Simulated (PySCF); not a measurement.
**C6H10OSi: a tour of settings**

Which settings matter for C6H10OSi (`CCc1coc([SiH3])c1`)?

The runs use PySCF 2.14.0, with density-fitted response routines of our own; the level of theory stands in each step. All values are computed, except where a source is named. Atoms count from 0, in the outputs and in this text.

## 1. The molecule as given

18 atoms, charge 0, multiplicity 1; geometry from: GFN2-xTB.

Bonds of the start (Å): C0–C1 1.53, C1–C2 1.49, C2–C3 1.37, C3–O4 1.34, O4–C5 1.36, C5–Si6 1.87, C5–C7 1.37, C7–C2 1.42, C0–H8 1.09, C0–H9 1.09, C0–H10 1.09, C1–H11 1.09, C1–H12 1.09, C3–H13 1.07, Si6–H14 1.46, Si6–H15 1.46, Si6–H16 1.46, C7–H17 1.07.

## 2. Shielding tensors: PBE0/pcSseg-1

Job settings and geometry (Å):

```
{"job": {"kind": "nmr", "xc": "PBE0", "basis": "pcSseg-1"}, "charge": 0, "multiplicity": 1}
C     -2.792232    -0.487601    -0.149754
C     -1.952233     0.786961    -0.058539
C     -0.517594     0.465654     0.198529
C      0.107289     0.346130     1.406336
O      1.400246     0.023510     1.251642
C      1.642106    -0.078067    -0.079236
Si     3.389533    -0.483108    -0.609613
C      0.485196     0.183507    -0.762398
H     -2.427922    -1.124079    -0.952787
H     -2.734635    -1.044800     0.782588
H     -3.833986    -0.243144    -0.344093
H     -2.334864     1.414820     0.748866
H     -2.034276     1.342737    -0.995029
H     -0.253976     0.469396     2.409012
H      4.294563     0.561329    -0.124630
H      3.400010    -0.530165    -2.071357
H      3.787195    -1.775214    -0.047147
H      0.366819     0.178452    -1.827376
```

With the program's defaults for keys left out, this is: GIAO PBE0/pcSseg-1 NMR shielding, non-relativistic, gas phase.

Command:

```sh
$ OMP_NUM_THREADS=1 python probes_run.py task.json out
```

The driver reads the jobs from task.json and runs them one after another.

What it wrote:

```text
coarse grid: 15432 points
cycle   1  E = -598.7065909886  dE =  1.178e+00  |g| = 4.635e-01  |ddm| = 3.904e+00
cycle   2  E = -598.6923152764  dE =  1.428e-02  |g| = 5.538e-01  |ddm| = 8.855e-01
cycle   3  E = -598.7562751051  dE = -6.396e-02  |g| = 7.380e-02  |ddm| = 4.437e-01
cycle   4  E = -598.7570525847  dE = -7.775e-04  |g| = 3.356e-02  |ddm| = 6.270e-02
cycle   5  E = -598.7572650326  dE = -2.124e-04  |g| = 1.084e-02  |ddm| = 3.411e-02
cycle   6  E = -598.7572860908  dE = -2.106e-05  |g| = 5.354e-03  |ddm| = 1.472e-02
cycle   7  E = -598.7572931135  dE = -7.023e-06  |g| = 3.534e-04  |ddm| = 4.866e-03
final grid: 144104 points
cycle   8  E = -598.8143623915  dE = -2.850e-05  |g| = 1.110e-02  |ddm| = 3.620e-02
cycle   9  E = -598.8143238488  dE =  3.854e-05  |g| = 1.800e-02  |ddm| = 2.039e-02
cycle  10  E = -598.8143857464  dE = -6.190e-05  |g| = 2.560e-03  |ddm| = 1.399e-02
cycle  11  E = -598.8143872943  dE = -1.548e-06  |g| = 2.757e-04  |ddm| = 2.419e-03
cycle  12  E = -598.8143873060  dE = -1.168e-08  |g| = 1.436e-04  |ddm| = 3.256e-04
cycle  13  E = -598.8143873110  dE = -5.017e-09  |g| = 2.432e-05  |ddm| = 1.527e-04
cycle  14  E = -598.8143873111  dE = -1.291e-10  |g| = 1.019e-05  |ddm| = 3.372e-05
converged SCF energy = -598.8143873111

GIAO shielding tensors (ppm)
atom      isotropic    diamagn.    paramagn.     s11        s22        s33       span
  0 C      164.955     246.213     -81.258    150.418    158.691    185.756     35.338
  1 C      164.072     243.955     -79.883    153.021    166.061    173.135     20.114
  2 C       51.127     263.744    -212.617    -27.306     28.822    151.866    179.173
  3 C       35.744     253.538    -217.794    -39.816     46.028    101.020    140.835
  4 O       15.666     399.514    -383.848   -122.425    -78.685    248.106    370.531
  5 C       33.737     258.281    -224.544    -36.622     31.363    106.471    143.093
  6 Si     436.633     880.215    -443.582    417.573    429.009    463.316     45.743
  7 C       55.035     253.403    -198.368    -43.138     64.429    143.813    186.951
  8 H       30.461      30.218       0.243     26.094     29.877     35.413      9.319
  9 H       30.697      29.840       0.857     26.504     29.684     35.902      9.397
 10 H       30.399      27.377       3.023     26.286     26.883     38.029     11.743
 11 H       29.076      29.862      -0.786     24.237     28.188     34.802     10.565
 12 H       29.228      30.261      -1.033     24.562     28.356     34.768     10.206
 13 H       23.991      33.063      -9.072     21.137     24.105     26.731      5.594
 14 H       27.214      27.935      -0.721     23.819     25.380     32.444      8.625
 15 H       27.435      28.599      -1.164     23.665     26.718     31.922      8.257
 16 H       27.202      28.193      -0.991     23.834     25.406     32.367      8.533
 17 H       24.748      35.202     -10.454     22.678     23.402     28.165      5.487
```

It took 34 s on 1 thread of Arm Neoverse V1, shared host; peak memory 0.84 GiB.

Shifts follow as δ = σ(reference) − σ, with reference shieldings (ppm) from runs at the same level and on the same kind of geometry: ¹H TMS 31.72, ¹³C TMS 186.9, ²⁹Si TMS 349.2, ¹⁷O H2O 336.1. The references are single molecules in the gas phase, so shifts against H2O, NH3, PH3, H3PO4 or CFCl3 are not on the usual liquid scales and can be off by tens of ppm. Atoms listed in one row are averaged.

```tsv
atoms	environment	σ (ppm)	δ (ppm)	δ scaled to CDCl3
C5	substituted aromatic carbon next to the ring oxygen	33.7	153.2	147.6
C3	aromatic CH next to the ring oxygen	35.7	151.2	145.6
C2	substituted aromatic carbon	51.1	135.8	130.6
C7	aromatic CH	55.0	131.9	126.8
C1	sp3 CH2 on an aromatic ring	164.1	22.9	20.4
C0	methyl carbon	165.0	22.0	19.5
H13	hydrogen on an aromatic CH next to the ring oxygen	23.99	7.73	7.39
H17	hydrogen on an aromatic CH	24.75	6.97	6.68
H14, H15, H16	hydrogen on a silicon bonded to C	27.28	4.43	–
H11, H12	hydrogen on an sp3 CH2 on an aromatic ring	29.15	2.56	2.52
H8, H9, H10	hydrogen on a methyl carbon	30.52	1.20	1.23
O4	aromatic ring oxygen	15.7	320.4	–
Si6	silicon bonded to C, 3 H	436.6	-87.5	–
```

The scaled column applies a straight-line fit of computed shieldings to shifts measured in CDCl3 (root-mean-square error 0.16 ppm for H, 1.9 ppm for C).

The run also stored atomic charges by several schemes (e):

```tsv
atoms	Mulliken	IAO	Hirshfeld	ESP fit
C0	-0.27	-0.41	-0.12	-0.11
C1	-0.11	-0.26	-0.06	0.13
C2	-0.31	-0.05	-0.03	-0.12
C3	0.21	-0.01	0.00	-0.05
O4	-0.37	-0.23	-0.07	-0.17
C5	-0.05	-0.13	-0.05	0.05
Si6	0.56	0.62	0.31	0.29
C7	-0.11	-0.21	-0.09	-0.31
```

Mayer bond orders: C0–C1 1.05, C1–C2 1.03, C2–C3 1.59, C3–O4 1.08, O4–C5 1.02, C5–Si6 0.90, C5–C7 1.53, C7–C2 1.27.

Ring of atoms C2, C3, O4, C5, C7: NICS(0) -11.3, NICS(1) -10.4, NICS(1)zz -26.1 ppm (means of both faces).

## 3. TDDFT and polarisability: PBE0/def2-SVPD

Same as in step 2 but for these lines:

```diff
@@ -1,2 +1,2 @@
-{"job": {"kind": "nmr", "xc": "PBE0", "basis": "pcSseg-1"}, "charge": 0, "multiplicity": 1}
+{"job": {"kind": "uv", "xc": "PBE0", "basis": "def2-SVPD", "nstates": 6, "ntriplets": 2}, "charge": 0, "multiplicity": 1}
 C     -2.792232    -0.487601    -0.149754
```

Level: TDDFT PBE0/def2-SVPD, vertical, gas phase, core orbitals frozen in the response.

What it wrote:

```text
coarse grid: 15432 points
cycle   1  E = -598.4298287930  dE =  1.112e+00  |g| = 4.397e-01  |ddm| = 7.186e+00
cycle   2  E = -598.4146223358  dE =  1.521e-02  |g| = 5.330e-01  |ddm| = 1.576e+00
cycle   3  E = -598.4769368522  dE = -6.231e-02  |g| = 7.043e-02  |ddm| = 7.675e-01
cycle   4  E = -598.4776574999  dE = -7.206e-04  |g| = 3.381e-02  |ddm| = 1.537e-01
cycle   5  E = -598.4778829824  dE = -2.255e-04  |g| = 1.113e-02  |ddm| = 6.480e-02
cycle   6  E = -598.4779070942  dE = -2.411e-05  |g| = 5.072e-03  |ddm| = 3.163e-02
cycle   7  E = -598.4779135494  dE = -6.455e-06  |g| = 3.784e-04  |ddm| = 9.302e-03
final grid: 144104 points
cycle   8  E = -598.5641498958  dE = -3.176e-05  |g| = 1.022e-02  |ddm| = 1.738e-01
cycle   9  E = -598.5641162735  dE =  3.362e-05  |g| = 1.648e-02  |ddm| = 3.639e-02
cycle  10  E = -598.5641709924  dE = -5.472e-05  |g| = 2.448e-03  |ddm| = 2.374e-02
cycle  11  E = -598.5641724590  dE = -1.467e-06  |g| = 2.495e-04  |ddm| = 4.692e-03
cycle  12  E = -598.5641724695  dE = -1.052e-08  |g| = 1.343e-04  |ddm| = 7.050e-04
cycle  13  E = -598.5641724739  dE = -4.424e-09  |g| = 2.513e-05  |ddm| = 3.220e-04
cycle  14  E = -598.5641724741  dE = -1.535e-10  |g| = 1.072e-05  |ddm| = 8.690e-05
converged SCF energy = -598.5641724741

Static polarisability (au): isotropic 100.783, principal 76.181 93.131 133.038

Singlet excitations
state   eV       nm        f      main configurations
  1   5.7189    216.8   0.28430   H->L 0.96
  2   6.0565    204.7   0.00204   H->L+1 0.94
  3   6.3667    194.7   0.00584   H->L+2 0.73, H-1->L 0.17
  4   6.5421    189.5   0.03120   H-1->L 0.38, H->L+5 0.20, H->L+3 0.17
  5   6.6578    186.2   0.01865   H->L+3 0.74, H->L+2 0.08
  6   6.7553    183.5   0.00962   H->L+4 0.84

Triplet excitations (Tamm-Dancoff, eV): 3.7617 5.1442
```

Run time: 61 s. Hardware: 1 thread of Arm Neoverse V1, shared host; peak memory 0.93 GiB.

The orbitals next to the gap, with their largest atomic shares:

```tsv
orbital	eV	atoms
HOMO−3	-9.83	Si6 25 %, H15 17 %, H14 11 %
HOMO−2	-9.33	C5 16 %, Si6 13 %, C1 12 %
HOMO−1	-7.87	C7 30 %, O4 22 %, C2 20 %
HOMO	-6.53	C3 28 %, C5 24 %, C2 16 %
LUMO	-0.21	C5 19 %, C3 17 %, C7 15 %
LUMO+1	0.60	Si6 27 %, C7 8 %, C5 7 %
LUMO+2	0.88	Si6 17 %, C0 12 %, C1 12 %
```

With each of the 6 states as a Gaussian band of 0.4 eV half-width at 1/e, the curve within the window shown has maxima at 217 nm (ε 12,000) L/(mol cm). Beyond the last state computed it falls off for lack of states. The curve at chosen wavelengths:

```json
{"nm": "176", "ε (L/mol/cm)": "759"}
{"nm": "179", "ε (L/mol/cm)": "1291"}
{"nm": "181", "ε (L/mol/cm)": "1676"}
{"nm": "184", "ε (L/mol/cm)": "2191"}
{"nm": "187", "ε (L/mol/cm)": "2518"}
{"nm": "189", "ε (L/mol/cm)": "2615"}
{"nm": "192", "ε (L/mol/cm)": "2652"}
{"nm": "194", "ε (L/mol/cm)": "2697"}
{"nm": "197", "ε (L/mol/cm)": "2992"}
{"nm": "200", "ε (L/mol/cm)": "3762"}
{"nm": "202", "ε (L/mol/cm)": "4593"}
{"nm": "205", "ε (L/mol/cm)": "6257"}
{"nm": "208", "ε (L/mol/cm)": "8174"}
{"nm": "210", "ε (L/mol/cm)": "9398"}
{"nm": "213", "ε (L/mol/cm)": "10846"}
{"nm": "216", "ε (L/mol/cm)": "11550"}
{"nm": "218", "ε (L/mol/cm)": "11535"}
{"nm": "221", "ε (L/mol/cm)": "10826"}
{"nm": "224", "ε (L/mol/cm)": "9481"}
{"nm": "226", "ε (L/mol/cm)": "8372"}
{"nm": "229", "ε (L/mol/cm)": "6606"}
{"nm": "231", "ε (L/mol/cm)": "5467"}
{"nm": "234", "ε (L/mol/cm)": "3939"}
{"nm": "237", "ε (L/mol/cm)": "2703"}
{"nm": "239", "ε (L/mol/cm)": "2051"}
{"nm": "242", "ε (L/mol/cm)": "1308"}
```

Further results of this job:

```tsv
property	computed
dipole moment (D)	1.34
polarisability (Å³)	14.93
HOMO–LUMO gap (eV)	6.31
−ε(HOMO) (eV)	6.53
```

## 4. Indirect couplings: OLYP/pcseg-1

Same as in step 3 but for these lines:

```diff
@@ -1,2 +1,2 @@
-{"job": {"kind": "uv", "xc": "PBE0", "basis": "def2-SVPD", "nstates": 6, "ntriplets": 2}, "charge": 0, "multiplicity": 1}
+{"job": {"kind": "j", "xc": "OLYP", "basis": "pcseg-1", "scf": {"level_shift": 0.2}}, "charge": 0, "multiplicity": 1}
 C     -2.792232    -0.487601    -0.149754
```

Method: OLYP/pcseg-1 indirect spin-spin coupling, non-relativistic, gas phase.

What it wrote:

```text
final grid: 144104 points
cycle   1  E = -599.0905936276  dE =  8.913e-01  |g| = 4.584e-01  |ddm| = 4.406e+00
cycle   2  E = -599.0927566226  dE = -2.163e-03  |g| = 5.253e-01  |ddm| = 8.630e-01
cycle   3  E = -599.1415956196  dE = -4.884e-02  |g| = 1.022e-01  |ddm| = 2.944e-01
cycle   4  E = -599.1442823680  dE = -2.687e-03  |g| = 3.940e-02  |ddm| = 1.317e-01
cycle   5  E = -599.1445982755  dE = -3.159e-04  |g| = 8.207e-03  |ddm| = 4.329e-02
cycle   6  E = -599.1446153343  dE = -1.706e-05  |g| = 3.475e-03  |ddm| = 1.178e-02
cycle   7  E = -599.1446174646  dE = -2.130e-06  |g| = 1.389e-03  |ddm| = 3.031e-03
cycle   8  E = -599.1446178131  dE = -3.485e-07  |g| = 4.266e-04  |ddm| = 1.112e-03
cycle   9  E = -599.1446178489  dE = -3.579e-08  |g| = 1.074e-04  |ddm| = 4.108e-04
cycle  10  E = -599.1446178516  dE = -2.667e-09  |g| = 2.537e-05  |ddm| = 1.335e-04
cycle  11  E = -599.1446178518  dE = -1.996e-10  |g| = 7.752e-06  |ddm| = 4.241e-05
level shift removed, Fock matrix diagonalised once more
converged SCF energy = -599.1446178518

Indirect spin-spin couplings (Hz)
  i      j    bonds     total        FC       PSO       DSO        SD
  0 C    1 C    1     38.438    38.437    -0.184     0.185         -
  0 C    2 C    2     -2.470    -2.321    -0.199     0.051         -
  0 C    3 C    3      2.257     2.239     0.021    -0.003         -
  0 C    4 O    4     -0.314    -0.322    -0.017     0.025         -
  0 C    5 C    4     -0.483    -0.482     0.034    -0.035         -
  0 C    7 C    3      0.817     0.805     0.012     0.000         -
  0 C    8 H    1    130.064   128.657     0.746     0.660         -
  0 C    9 H    1    130.712   129.312     0.741     0.659         -
  0 C   10 H    1    127.133   125.657     0.859     0.617         -
  0 C   11 H    2     -2.960    -2.977     0.200    -0.183         -
  0 C   12 H    2     -3.013    -3.046     0.215    -0.183         -
  0 C   13 H    4     -1.081    -1.075     0.060    -0.066         -
  0 C   17 H    4     -0.284    -0.295     0.036    -0.026         -
  1 C    2 C    1     53.647    54.359    -0.995     0.283         -
  1 C    3 C    2      4.901     5.041    -0.146     0.006         -
  1 C    4 O    3     -0.340    -0.556     0.174     0.042         -
  1 C    5 C    3      3.154     3.164     0.051    -0.061         -
  1 C    7 C    2      2.243     2.421    -0.185     0.006         -
  1 C    8 H    2     -2.736    -2.780     0.183    -0.140         -
  1 C    9 H    2     -2.782    -2.825     0.184    -0.140         -
  1 C   10 H    2     -1.188    -1.227     0.211    -0.171         -
  1 C   11 H    1    138.025   136.488     0.643     0.894         -
  1 C   12 H    1    139.831   138.313     0.624     0.894         -
  1 C   13 H    3      0.740     0.769     0.018    -0.046         -
  1 C   17 H    3      1.401     1.410    -0.007    -0.002         -
  2 C    3 C    1     80.456    87.265    -7.124     0.316         -
  2 C    4 O    2      0.623    -0.632     1.256    -0.001         -
  2 C    5 C    2      1.959     1.973    -0.061     0.047         -
  2 C    6 Si   3     -3.101    -3.024    -0.069     0.045    -0.054
  2 C    7 C    1     63.232    67.692    -4.769     0.309         -
  2 C    8 H    3      2.060     1.996    -0.129     0.193         -
  2 C    9 H    3      1.972     1.903    -0.112     0.182         -
  2 C   10 H    3      8.940     9.082     0.185    -0.327         -
  2 C   11 H    2     -4.157    -4.035    -0.179     0.058         -
  2 C   12 H    2     -4.765    -4.673    -0.163     0.071         -
  2 C   13 H    2      8.808     9.961    -0.780    -0.373         -
  2 C   14 H    4     -0.398    -0.268     0.086    -0.215         -
  2 C   15 H    4     -0.152    -0.062     0.086    -0.176         -
  2 C   16 H    4     -0.349    -0.214     0.089    -0.224         -
  2 C   17 H    2      2.241     3.100    -0.620    -0.239         -
  3 C    4 O    1     17.665    11.446     6.373    -0.154         -
  3 C    5 C    2      1.057     1.813    -0.754    -0.002         -
  3 C    6 Si   3     -4.091    -3.662    -0.304     0.063    -0.188
  3 C    7 C    2      3.495     3.586    -0.119     0.029         -
  3 C   10 H    4      0.299     0.361     0.176    -0.238         -
  3 C   11 H    3      3.729     3.815    -0.253     0.167         -
  3 C   12 H    3      6.137     6.226     0.260    -0.349         -
  3 C   13 H    1    183.860   183.074    -0.354     1.140         -
  3 C   14 H    4      0.759     0.880     0.115    -0.236         -
  3 C   15 H    4      0.633     0.820     0.130    -0.317         -
  3 C   16 H    4      0.737     0.862     0.118    -0.243         -
  3 C   17 H    3      4.736     5.081     0.209    -0.554         -
  4 O    5 C    1     23.587    17.509     6.250    -0.171         -
  4 O    6 Si   2     13.327    13.405    -0.121     0.003     0.040
  4 O    7 C    2      1.196    -0.264     1.458     0.002         -
  4 O   13 H    2    -16.181   -17.160     0.835     0.143         -
  4 O   14 H    3      0.112     0.091     0.043    -0.021         -
  4 O   15 H    3     -6.100    -6.324     0.016     0.207         -
  4 O   16 H    3      0.179     0.153     0.046    -0.020         -
  4 O   17 H    3     -2.262    -2.709     0.130     0.316         -
  5 C    6 Si   1    -84.227   -84.831     1.737    -0.132    -1.001
  5 C    7 C    1     69.526    76.494    -7.276     0.308         -
  5 C   11 H    4     -0.185    -0.057     0.165    -0.293         -
  5 C   12 H    4     -0.452    -0.425     0.177    -0.203         -
  5 C   13 H    3      5.853     6.311     0.177    -0.636         -
  5 C   14 H    2     -1.709    -1.558    -0.110    -0.041         -
  5 C   15 H    2      4.408     4.576    -0.172     0.004         -
  5 C   16 H    2     -1.543    -1.385    -0.111    -0.047         -
  5 C   17 H    2      8.796    10.048    -1.014    -0.238         -
  6 Si   7 C    2     -8.994    -8.736    -0.145     0.015    -0.127
  6 Si  11 H    5     -0.478    -0.516    -0.098     0.155    -0.019
  6 Si  12 H    5     -0.203    -0.230    -0.069     0.106    -0.009
  6 Si  13 H    4     -0.602    -0.615    -0.201     0.247    -0.033
  6 Si  14 H    1   -205.485  -205.688     1.087    -0.191    -0.693
  6 Si  15 H    1   -201.959  -201.983     0.856    -0.190    -0.642
  6 Si  16 H    1   -206.073  -206.278     1.088    -0.190    -0.693
  6 Si  17 H    3     -0.858    -0.856    -0.044     0.044    -0.003
  7 C   11 H    3      4.309     4.456     0.205    -0.352         -
  7 C   12 H    3      2.867     2.930    -0.213     0.150         -
  7 C   13 H    3      3.820     4.195     0.208    -0.583         -
  7 C   14 H    3      2.506     2.657     0.097    -0.248         -
  7 C   15 H    3      0.063     0.135    -0.159     0.088         -
  7 C   16 H    3      2.603     2.762     0.099    -0.258         -
  7 C   17 H    1    160.617   159.609    -0.055     1.063         -
  8 H    9 H    2    -10.922   -10.413     1.994    -2.503         -
  8 H   10 H    2    -10.883   -10.306     2.096    -2.673         -
  8 H   11 H    3     10.855    11.773     1.877    -2.794         -
  8 H   12 H    3      2.299     2.354     0.363    -0.419         -
  8 H   13 H    5     -0.214     0.080     0.623    -0.917         -
  8 H   14 H    7     -0.265     0.032     0.254    -0.551         -
  8 H   17 H    5      0.498     0.154    -0.603     0.947         -
  9 H   10 H    2    -10.813   -10.235     2.092    -2.670         -
  9 H   11 H    3      2.511     2.565     0.347    -0.402         -
  9 H   12 H    3     10.578    11.493     1.881    -2.796         -
  9 H   13 H    5      0.403     0.164    -0.472     0.711         -
  9 H   14 H    7     -0.249     0.023     0.301    -0.574         -
  9 H   15 H    7     -0.175    -0.000     0.252    -0.427         -
  9 H   17 H    5     -0.194     0.051     0.582    -0.828         -
 10 H   11 H    3      1.980     2.079     0.367    -0.466         -
 10 H   12 H    3      2.062     2.151     0.361    -0.451         -
 10 H   13 H    5     -0.416    -0.184     0.553    -0.786         -
 10 H   14 H    7     -0.297    -0.028     0.379    -0.647         -
 10 H   15 H    7     -0.155    -0.001     0.318    -0.472         -
 10 H   16 H    7     -0.206     0.004     0.340    -0.551         -
 10 H   17 H    5     -0.211    -0.019     0.516    -0.708         -
 11 H   12 H    2    -11.680   -11.300     1.772    -2.152         -
 11 H   13 H    4      0.236    -0.074    -0.590     0.899         -
 11 H   14 H    6     -0.198     0.044     0.341    -0.583         -
 11 H   15 H    6     -0.271    -0.006     0.430    -0.695         -
 11 H   16 H    6     -0.386    -0.072     0.429    -0.743         -
 11 H   17 H    4     -0.761    -0.303     0.998    -1.456         -
 12 H   13 H    4     -1.021    -0.530     1.006    -1.497         -
 12 H   14 H    6     -0.324    -0.083     0.269    -0.510         -
 12 H   16 H    6     -0.372    -0.043     0.375    -0.705         -
 12 H   17 H    4      0.380    -0.002    -0.639     1.021         -
 13 H   14 H    5     -0.980    -0.657     0.520    -0.842         -
 13 H   16 H    5     -0.971    -0.640     0.525    -0.855         -
 13 H   17 H    4     -0.359     0.514     1.395    -2.267         -
 14 H   15 H    2     -3.978    -2.330     0.513    -2.162         -
 14 H   16 H    2     -1.791    -0.225     0.516    -2.082         -
 14 H   17 H    4     -1.169    -0.565     0.395    -0.998         -
 15 H   16 H    2     -3.822    -2.155     0.518    -2.184         -
 15 H   17 H    4      1.031     0.545    -0.474     0.960         -
 16 H   17 H    4     -1.154    -0.531     0.401    -1.024         -
```

Wall time 34 s (1 thread of Arm Neoverse V1, shared host); peak memory 0.6 GiB.

This basis has no tight s functions, so the Fermi-contact terms are rough.

Couplings of 1 Hz or more over one to four bonds, nine at most for each number, with means over like pairs (isotopes 13C, 1H, 17O, 29Si):

```tsv
pair	bonds	J (Hz)	Fermi contact (Hz)	dihedral (°)
Si6–H14	1	-204.5	-204.6	–
C3–H13	1	183.9	183.1	–
C7–H17	1	160.6	159.6	–
C1–H11	1	138.9	137.4	–
C0–H8	1	129.3	127.9	–
C5–Si6	1	-84.2	-84.8	–
C2–C3	1	80.5	87.3	–
C5–C7	1	69.5	76.5	–
C2–C7	1	63.2	67.7	–
O4–H13	2	-16.2	-17.2	–
O4–Si6	2	13.3	13.4	–
H11–H12	2	-11.7	-11.3	–
H8–H9	2	-10.9	-10.3	–
Si6–C7	2	-9.0	-8.7	–
C2–H13	2	8.8	10.0	–
C5–H17	2	8.8	10.0	–
C1–C3	2	4.9	5.0	–
C2–H11	2	-4.5	-4.4	–
C5–H13	3	5.9	6.3	-180
H8–H11	3	5.0	5.4	–
C3–H11	3	4.9	5.0	–
C3–H17	3	4.7	5.1	180
C2–H8	3	4.3	4.3	–
C3–Si6	3	-4.1	-3.7	179
C7–H13	3	3.8	4.2	180
C7–H11	3	3.6	3.7	–
C1–C5	3	3.2	3.2	-179
C0–H13	4	-1.1	-1.1	–
```

Means hide unlike values in this fixed geometry: H8–H11 from 2.0 to 10.9 Hz; C2–H8 from 2.0 to 8.9 Hz. They hold only if the pairs exchange fast.

The spin-dipole term was solved for some atoms only; pairs without it lack that part.

The response was solved for the nuclei of C, H, Si alone, so couplings that need other nuclei can be missing.

Quadrupole couplings from the field gradients of the same density:

```tsv
atom	isotope	eQq/h (MHz)	η
O4	17O	-8.429	0.09
```

Joined with the shifts from before (PBE0/pcSseg-1, scaled to CDCl3 for protons on carbon, raw for the others), the couplings predict the line list below for 400 MHz.

¹H NMR δ 7.39 (s, 1H), 6.68 (s, 1H), 4.43 (s, 3H), 2.52 (q, J = 5.0 Hz, 2H), 1.23 (t, J = 5.0 Hz, 3H). The letters are first-order; like nuclei with unlike couplings give more lines.

[end of part 1 of 2]
